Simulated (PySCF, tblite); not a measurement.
# C₄H₁₀GeO₂Si: geometry, infrared bands and NMR shifts

Wanted: the infrared bands and NMR shifts of C₄H₁₀GeO₂Si (`CC(=O)[C@H](C=O)[GeH2][SiH3]`), by calculation.

Computed with tblite 0.8.0 and PySCF 2.14.0, with density-fitted response routines of our own, on a single molecule in the gas phase. Atoms count from 0, in the outputs and in this text.

**1. The starting structure**

18 atoms, charge 0, multiplicity 1; geometry from: force field or distance geometry start.

Bonds of the start (Å): C0–C1 1.48, C1–O2 1.20, C1–C3 1.50, C3–C4 1.51, C4–O5 1.21, C3–Ge6 1.93, Ge6–Si7 2.30, C0–H8 1.11, C0–H9 1.12, C0–H10 1.11, C3–H11 1.12, C4–H12 1.11, Ge6–H13 1.56, Ge6–H14 1.55, Si7–H15 1.47, Si7–H16 1.46, Si7–H17 1.48.

**2. Optimising the geometry with GFN2-xTB**

The job: settings as JSON, then the geometry in Å.

```
{"job": {"kind": "relax", "xc": "GFN2-xTB", "basis": "xTB"}, "charge": 0, "multiplicity": 1}
C     -2.550000     0.369400    -1.276500
C     -1.254200     0.615600    -0.612100
O     -0.957100     1.737000    -0.312200
C     -0.298600    -0.493600    -0.290100
C     -1.043700    -1.421200     0.634800
O     -0.680600    -1.684800     1.757800
Ge     1.271400     0.086600     0.667000
Si     3.073400     0.532600    -0.698400
H     -3.327000     0.950700    -0.733700
H     -2.508300     0.711900    -2.345000
H     -2.844100    -0.699600    -1.302400
H     -0.039600    -1.075400    -1.215000
H     -1.970600    -1.854500     0.216600
H      1.703600    -1.065200     1.619800
H      0.911700     1.342500     1.501400
H      4.254600     0.627700     0.170800
H      3.299200    -0.517300    -1.693200
H      2.951100     1.843800    -1.366100
```

On the command line:

```
$ OMP_NUM_THREADS=1 python probes_run.py task.json out
```

One launch serves the whole session: the jobs run in the order shown.

What it wrote:

```text
step      E/eV     max force
  0    -691.29847    1.861
  1    -691.44116    1.445
  2    -691.48343    1.124
  3    -691.51105    0.360
  4    -691.53130    0.462
  5    -691.54991    0.626
  6    -691.56869    0.423
  7    -691.58438    0.335
  8    -691.59678    0.296
  9    -691.60594    0.318
 10    -691.61437    0.240
 11    -691.61940    0.159
 12    -691.62280    0.140
 13    -691.62578    0.143
 14    -691.62893    0.136
 15    -691.63184    0.120
 16    -691.63431    0.105
 17    -691.63642    0.100
 18    -691.63829    0.098
 19    -691.64005    0.114
 20    -691.64199    0.117
 21    -691.64455    0.157
 22    -691.64804    0.196
 23    -691.65229    0.174
 24    -691.65685    0.211
 25    -691.66134    0.165
 26    -691.66546    0.165
 27    -691.66996    0.180
 28    -691.67554    0.190
 29    -691.68228    0.249
 30    -691.68959    0.237
 31    -691.69609    0.231
 32    -691.69726    0.638
 33    -691.70248    0.329
 34    -691.70551    0.139
 35    -691.70824    0.102
 36    -691.71463    0.136
 37    -691.71774    0.145
 38    -691.72007    0.169
 39    -691.72255    0.146
 40    -691.72766    0.206
 41    -691.73292    0.247
 42    -691.73831    0.240
 43    -691.74260    0.161
 44    -691.74494    0.598
 45    -691.74872    0.169
 46    -691.75190    0.129
 47    -691.75733    0.352
 48    -691.75914    0.179
 49    -691.76258    0.137
 50    -691.76553    0.128
 51    -691.76775    0.125
 52    -691.76955    0.114
 53    -691.77086    0.192
 54    -691.77179    0.123
 55    -691.77328    0.116
 56    -691.77521    0.208
 57    -691.77732    0.174
 58    -691.77934    0.122
 59    -691.78179    0.121
 60    -691.78462    0.155
 61    -691.78862    0.181
 62    -691.78506    0.958
 63    -691.79572    0.341
 64    -691.79868    0.134
 65    -691.80243    0.386
 66    -691.80492    0.159
 67    -691.80837    0.133
 68    -691.81574    0.196
 69    -691.82172    0.184
 70    -691.82543    0.188
 71    -691.82897    0.221
 72    -691.83310    0.300
 73    -691.83734    0.212
 74    -691.84069    0.691
 75    -691.84708    0.233
 76    -691.85154    0.172
 77    -691.85617    0.222
 78    -691.85844    0.127
 79    -691.86427    0.160
 80    -691.86719    0.110
 81    -691.86919    0.090
 82    -691.87044    0.160
 83    -691.87171    0.145
 84    -691.87316    0.130
 85    -691.87603    0.140
 86    -691.87742    0.140
 87    -691.87949    0.098
 88    -691.88073    0.072
 89    -691.88183    0.069
 90    -691.88272    0.082
 91    -691.88353    0.085
 92    -691.88421    0.081
 93    -691.88486    0.090
 94    -691.88553    0.067
 95    -691.88628    0.089
 96    -691.88709    0.072
 97    -691.88790    0.064
 98    -691.88867    0.052
 99    -691.88914    0.056
100    -691.88979    0.066
101    -691.89073    0.075
102    -691.89226    0.086
103    -691.89423    0.099
104    -691.89639    0.097
105    -691.89855    0.084
106    -691.89999    0.152
107    -691.90078    0.139
108    -691.90227    0.063
109    -691.90321    0.081
110    -691.90384    0.061
111    -691.90468    0.050
112    -691.90559    0.048
113    -691.90630    0.087
114    -691.90659    0.034
115    -691.90693    0.069
116    -691.90721    0.058
117    -691.90751    0.052
118    -691.90792    0.049
119    -691.90852    0.055
120    -691.90906    0.053
121    -691.90958    0.067
122    -691.91004    0.070
123    -691.91044    0.063
124    -691.91084    0.044
125    -691.91125    0.041
126    -691.91167    0.045
127    -691.91207    0.044
128    -691.91250    0.054
129    -691.91310    0.064
130    -691.91399    0.073
131    -691.91528    0.119
132    -691.91680    0.144
133    -691.91813    0.133
134    -691.91918    0.090
135    -691.92000    0.065
136    -691.92076    0.075
137    -691.92150    0.067
138    -691.92216    0.054
139    -691.92244    0.051
140    -691.92273    0.061
141    -691.92295    0.054
142    -691.92321    0.064
143    -691.92348    0.041
144    -691.92372    0.033
145    -691.92388    0.035
146    -691.92402    0.030
147    -691.92417    0.034
148    -691.92435    0.030
149    -691.92456    0.035
150    -691.92481    0.041
151    -691.92506    0.045
152    -691.92525    0.044
153    -691.92540    0.034
154    -691.92551    0.027
155    -691.92563    0.029
156    -691.92578    0.037
157    -691.92598    0.033
158    -691.92627    0.045
159    -691.92666    0.057
160    -691.92711    0.056
161    -691.92758    0.058
162    -691.92794    0.051
163    -691.92850    0.065
164    -691.92915    0.054
165    -691.92958    0.060
166    -691.92989    0.038
167    -691.93014    0.034
168    -691.93041    0.037
169    -691.93077    0.050
170    -691.93113    0.049
171    -691.93141    0.046
172    -691.93163    0.061
173    -691.93185    0.055
174    -691.93221    0.069
175    -691.93265    0.068
176    -691.93303    0.051
177    -691.93329    0.045
178    -691.93350    0.029
179    -691.93365    0.031
180    -691.93376    0.029
181    -691.93386    0.032
182    -691.93401    0.036
183    -691.93423    0.045
184    -691.93465    0.047
185    -691.93489    0.040
186    -691.93514    0.040
187    -691.93540    0.034
188    -691.93564    0.040
189    -691.93596    0.055
190    -691.93624    0.053
191    -691.93655    0.039
192    -691.93678    0.063
193    -691.93698    0.035
194    -691.93717    0.041
195    -691.93745    0.041
196    -691.93785    0.057
197    -691.93846    0.080
198    -691.93922    0.082
199    -691.93984    0.053
200    -691.94008    0.163
201    -691.94067    0.064
202    -691.94101    0.035
203    -691.94136    0.032
204    -691.94186    0.040
205    -691.94215    0.043
206    -691.94242    0.025
207    -691.94257    0.025
208    -691.94265    0.017
209    -691.94271    0.019
210    -691.94278    0.027
211    -691.94288    0.038
212    -691.94305    0.056
213    -691.94335    0.085
214    -691.94389    0.115
215    -691.94481    0.133
216    -691.94610    0.127
217    -691.94753    0.112
218    -691.94882    0.129
219    -691.94944    0.168
220    -691.95035    0.138
221    -691.95067    0.128
222    -691.95149    0.083
223    -691.95201    0.057
224    -691.95239    0.053
225    -691.95272    0.031
226    -691.95293    0.036
227    -691.95321    0.073
228    -691.95362    0.048
229    -691.95410    0.060
230    -691.95461    0.066
231    -691.95500    0.049
232    -691.95539    0.042
233    -691.95570    0.035
234    -691.95601    0.062
235    -691.95637    0.055
236    -691.95696    0.069
237    -691.95792    0.072
238    -691.95911    0.092
239    -691.96057    0.106
240    -691.96074    0.145
241    -691.96221    0.156
242    -691.96369    0.104
243    -691.96486    0.067
244    -691.96614    0.096
245    -691.96782    0.071
246    -691.96910    0.060
247    -691.96947    0.115
248    -691.97029    0.052
249    -691.97058    0.035
250    -691.97096    0.049
251    -691.97127    0.046
252    -691.97153    0.030
253    -691.97173    0.033
254    -691.97188    0.039
255    -691.97205    0.048
256    -691.97222    0.052
257    -691.97238    0.051
258    -691.97257    0.046
259    -691.97280    0.039
260    -691.97307    0.043
261    -691.97336    0.051
262    -691.97367    0.045
263    -691.97395    0.072
264    -691.97422    0.048
265    -691.97449    0.039
266    -691.97464    0.032
267    -691.97478    0.026
268    -691.97487    0.017
269    -691.97494    0.018
270    -691.97497    0.016
271    -691.97499    0.010
272    -691.97500    0.010
```

The steps of the relaxation: (not every step is listed)

```csv
step,energy from step 0 (eV),largest force (eV/Å)
0,0.0000,1.8614
1,-0.1427,1.4450
2,-0.1850,1.1244
3,-0.2126,0.3605
4,-0.2328,0.4622
5,-0.2514,0.6257
6,-0.2702,0.4231
7,-0.2859,0.3354
8,-0.2983,0.2955
33,-0.4040,0.3287
58,-0.4809,0.1219
83,-0.5732,0.1448
108,-0.6038,0.0630
133,-0.6197,0.1329
158,-0.6278,0.0446
183,-0.6358,0.0448
208,-0.6442,0.0169
233,-0.6572,0.0349
258,-0.6741,0.0458
267,-0.6763,0.0260
268,-0.6764,0.0170
269,-0.6765,0.0177
270,-0.6765,0.0156
271,-0.6765,0.0102
272,-0.6765,0.0097
```

Close pairs (by a distance rule), those that changed most:

```csv
bond,before (Å),after (Å),change (Å)
C3–Ge6,1.928,2.072,+0.144
Ge6–Si7,2.304,2.382,+0.078
C3–C4,1.507,1.461,-0.046
C0–H9,1.123,1.087,-0.036
C3–H11,1.123,1.091,-0.032
Ge6–H14,1.550,1.523,-0.027
Ge6–H13,1.556,1.529,-0.027
C1–O2,1.198,1.222,+0.024
```

The next job starts from the end point, and lists it.

**3. Vibrational analysis with GFN2-xTB**

The job: settings as JSON, then the geometry in Å.

```
{"job": {"kind": "ir", "xc": "GFN2-xTB", "basis": "xTB"}, "charge": 0, "multiplicity": 1}
C     -2.097473     0.733403    -1.079633
C     -0.685982     0.247343    -1.114778
O      0.166287     0.813170    -1.783668
C     -0.306919    -0.918255    -0.283405
C     -1.251940    -1.530089     0.647093
O     -2.172235    -0.984025     1.206828
Ge     1.197795    -0.079030     0.867703
Si     2.553442     0.855872    -0.853359
H     -2.333422     1.044961    -0.062942
H     -2.223926     1.566227    -1.766874
H     -2.783987    -0.072821    -1.330711
H      0.230625    -1.655201    -0.881334
H     -1.006302    -2.588553     0.878830
H      1.597425    -1.252977     1.761698
H      0.407577     0.770071     1.854337
H      3.884804     0.944583    -0.225696
H      2.666620    -0.105106    -1.943527
H      2.148849     2.216746    -1.166977
```

What it wrote:

```text
mode    cm-1     km/mol
  1      40.9      5.01
  2      58.6      3.10
  3      74.2      0.32
  4      94.4     15.92
  5     138.1      0.82
  6     167.1     14.05
  7     204.7      0.77
  8     227.7     16.30
  9     279.4     13.37
 10     297.3     14.92
 11     326.2     41.27
 12     343.1      6.42
 13     421.6     44.50
 14     494.6     13.94
 15     521.4     32.38
 16     531.5     47.72
 17     557.4     15.09
 18     594.7    285.61
 19     619.2     25.71
 20     703.9    243.86
 21     721.2     49.75
 22     806.2    510.04
 23     834.8     46.02
 24     854.0    118.29
 25     887.0     98.92
 26     898.9     33.17
 27     940.0     70.71
 28    1000.2     65.07
 29    1022.7      9.83
 30    1067.6     57.92
 31    1217.9    135.64
 32    1307.9    139.07
 33    1365.0     45.66
 34    1392.8     12.85
 35    1428.9     20.33
 36    1443.5     15.98
 37    1659.8    286.77
 38    1730.5    416.46
 39    1795.2    498.14
 40    1887.0    575.39
 41    2161.2    335.34
 42    2287.8    150.55
 43    2333.5    262.20
 44    2713.0    146.63
 45    2950.5     21.07
 46    3013.4      2.90
 47    3030.2      0.71
 48    3049.0     12.27
```

The strongest bands and the atoms that carry them (share of the mass-weighted mode):

```csv
cm⁻¹,km/mol,atoms
595,285.6,"H13 53 %, H14 18 %"
806,510.0,"H16 30 %, H15 25 %, H17 20 %"
1660,286.8,"C1 61 %, O2 35 %"
1730,416.5,"C4 61 %, O5 37 %"
1795,498.1,"H13 70 %, H14 28 %"
1887,575.4,"H14 70 %, H13 28 %"
2161,335.3,H15 96 %
2334,262.2,"H17 84 %, H16 12 %"
```

**4. NMR shieldings: PBE0/pcSseg-1**

Same as in step 3 but for these lines:

```diff
@@ -1,2 +1,2 @@
-{"job": {"kind": "ir", "xc": "GFN2-xTB", "basis": "xTB"}, "charge": 0, "multiplicity": 1}
+{"job": {"kind": "nmr", "xc": "PBE0", "basis": "pcSseg-1"}, "charge": 0, "multiplicity": 1}
 C     -2.097473     0.733403    -1.079633
```

Level: GIAO PBE0/pcSseg-1 NMR shielding, non-relativistic, gas phase.

What it wrote:

```text
coarse grid: 69632 points
cycle   1  E = -2674.1065574303  dE =  3.887e-01  |g| = 1.351e+00  |ddm| = 3.959e+00
cycle   2  E = -2673.2175543122  dE =  8.890e-01  |g| = 2.486e+00  |ddm| = 3.597e+00
cycle   3  E = -2674.3357575821  dE = -1.118e+00  |g| = 4.229e-01  |ddm| = 3.020e+00
cycle   4  E = -2674.3657942948  dE = -3.004e-02  |g| = 1.140e-01  |ddm| = 3.893e-01
cycle   5  E = -2674.3676376685  dE = -1.843e-03  |g| = 2.007e-02  |ddm| = 1.052e-01
cycle   6  E = -2674.3677239138  dE = -8.625e-05  |g| = 8.137e-03  |ddm| = 2.937e-02
cycle   7  E = -2674.3677358380  dE = -1.192e-05  |g| = 3.341e-03  |ddm| = 7.631e-03
cycle   8  E = -2674.3677378060  dE = -1.968e-06  |g| = 9.667e-04  |ddm| = 3.300e-03
final grid: 145936 points
cycle   9  E = -2674.3677440439  dE =  3.061e-07  |g| = 1.854e-03  |ddm| = 4.202e-03
cycle  10  E = -2674.3677420593  dE =  1.985e-06  |g| = 3.769e-03  |ddm| = 4.782e-03
cycle  11  E = -2674.3677446862  dE = -2.627e-06  |g| = 2.236e-04  |ddm| = 3.249e-03
cycle  12  E = -2674.3677446981  dE = -1.186e-08  |g| = 2.309e-05  |ddm| = 2.046e-04
cycle  13  E = -2674.3677446982  dE = -9.095e-11  |g| = 1.466e-05  |ddm| = 3.755e-05
converged SCF energy = -2674.3677446982

GIAO shielding tensors (ppm)
atom      isotropic    diamagn.    paramagn.     s11        s22        s33       span
  0 C      152.628     251.802     -99.173    133.093    141.177    183.614     50.521
  1 C      -29.400     253.100    -282.500   -107.001    -87.583    106.385    213.386
  2 O     -280.557     405.650    -686.207   -775.270   -358.075    291.673   1066.942
  3 C      124.458     263.243    -138.785     81.778    132.557    159.037     77.258
  4 C      -13.095     247.680    -260.775   -118.883    -20.207     99.805    218.687
  5 O     -317.298     402.708    -720.006   -923.016   -408.218    379.340   1302.355
  6 Ge    1474.853    2760.588   -1285.735   1266.679   1481.478   1676.402    409.723
  7 Si     458.974     878.801    -419.827    434.763    467.099    475.061     40.298
  8 H       27.967      31.068      -3.102     24.178     28.407     31.315      7.138
  9 H       29.636      29.141       0.496     25.897     28.170     34.841      8.944
 10 H       29.324      29.306       0.018     25.949     28.935     33.087      7.138
 11 H       27.888      35.483      -7.595     24.621     26.027     33.017      8.396
 12 H       21.654      28.616      -6.962     19.197     20.089     25.675      6.478
 13 H       26.990      30.898      -3.909     20.893     22.483     37.593     16.700
 14 H       27.567      31.418      -3.851     20.964     23.753     37.986     17.022
 15 H       27.967      27.826       0.141     23.740     25.627     34.534     10.794
 16 H       27.481      28.866      -1.385     24.127     25.854     32.463      8.335
 17 H       27.497      28.547      -1.050     23.760     26.153     32.578      8.819
```

Wall time 88 s (1 thread of Arm Neoverse N1, shared host); peak memory 1.1 GiB.

Shifts follow as δ = σ(reference) − σ, with reference shieldings (ppm) from runs at the same level and on the same kind of geometry: ¹H TMS 31.72, ¹³C TMS 186.9, ²⁹Si TMS 349.2, ¹⁷O H2O 336.1, ⁷³Ge GeMe4 1331. The references are single molecules in the gas phase, so shifts against H2O, NH3, PH3, H3PO4 or CFCl3 are not on the usual liquid scales and can be off by tens of ppm. Atoms listed in one row are averaged.

```csv
atoms,environment,σ (ppm),δ (ppm)
C1,ketone carbonyl carbon,-29.4,216.3
C4,aldehyde carbonyl carbon,-13.1,200.0
C3,"sp3 CH bonded to Ge, α to a carbonyl",124.5,62.5
C0,methyl carbon α to a carbonyl,152.6,34.3
H12,hydrogen on an aldehyde carbonyl carbon,21.65,10.06
H13,"hydrogen on a germanium bonded to C, Si",26.99,4.73
H14,"hydrogen on a germanium bonded to C, Si",27.57,4.15
"H15, H16, H17",hydrogen on a silicon bonded to Ge,27.65,4.07
H11,"hydrogen on an sp3 CH bonded to Ge, α to a carbonyl",27.89,3.83
"H8, H9, H10",hydrogen on a methyl carbon α to a carbonyl,28.98,2.74
O5,aldehyde oxygen,-317.3,653.4
O2,ketone oxygen,-280.6,616.6
Ge6,"germanium bonded to C, Si, 2 H",1475,-144
Si7,"silicon bonded to Ge, 3 H",459.0,-109.8
```

The run also stored atomic charges by several schemes (e):

```csv
atoms,Mulliken,IAO,Hirshfeld,ESP fit
C0,-0.21,-0.47,-0.13,-0.62
C1,0.26,0.40,0.17,0.67
O2,-0.43,-0.44,-0.19,-0.48
C3,-0.59,-0.43,-0.12,-0.42
C4,0.34,0.25,0.11,0.40
O5,-0.38,-0.42,-0.22,-0.46
Ge6,-0.05,0.36,0.26,0.16
Si7,0.48,0.39,0.22,0.26
```

Mayer bond orders: C0–C1 1.06, C1–O2 1.82, C1–C3 0.96, C3–C4 0.99, C4–O5 1.97, C3–Ge6 0.74, Ge6–Si7 0.84.

**5. Outcome**

| quantity | value |
| --- | --- |
| strongest single infrared mode (GFN2-xTB) | 1887 cm⁻¹, 575 km/mol |
| zero-point energy (GFN2-xTB) | 75.0 kcal/mol |
| ¹³C shifts against TMS (PBE0/pcSseg-1) | 216.3, 200.0, 62.5, 34.3 ppm |
| ¹H shifts against TMS (PBE0/pcSseg-1, means over atoms taken as alike) | 10.06, 4.73, 4.15, 4.07, 3.83, 2.74 ppm |
| ¹⁷O shifts against H2O (PBE0/pcSseg-1) | 653.4, 616.6 ppm |
| ⁷³Ge shifts against GeMe4 (PBE0/pcSseg-1) | -144 ppm |
| ²⁹Si shifts against TMS (PBE0/pcSseg-1) | -109.8 ppm |

**Reading.** The optimisation took 272 steps and gained 0.677 eV; among the close pairs (by a distance rule), C3–Ge6 changed most, from 1.928 to 2.072 Å. No mode is imaginary among the 48: a minimum at this level. The strongest single mode, at 1887 cm⁻¹, moves mainly H14. GFN2-xTB is a fitted tight-binding method: band positions and strengths are rough. Its intensities can rank the bands wrongly. The most deshielded carbon is C1 (ketone carbonyl carbon), at 216.3 ppm: the double bond to the heteroatom, with no lone-pair donor beside it, deshields it most. The most deshielded hydrogen is H12 (hydrogen on an aldehyde carbonyl carbon), at 10.06 ppm: the C=O anisotropy and electron withdrawal place aldehyde protons far downfield. At PBE0/pcSseg-1: The largest span, 1302 ppm, is at O5, where the paramagnetic term is -720 ppm. Spin-orbit coupling is left out, which matters for shieldings and couplings at and beside the heavy atoms.
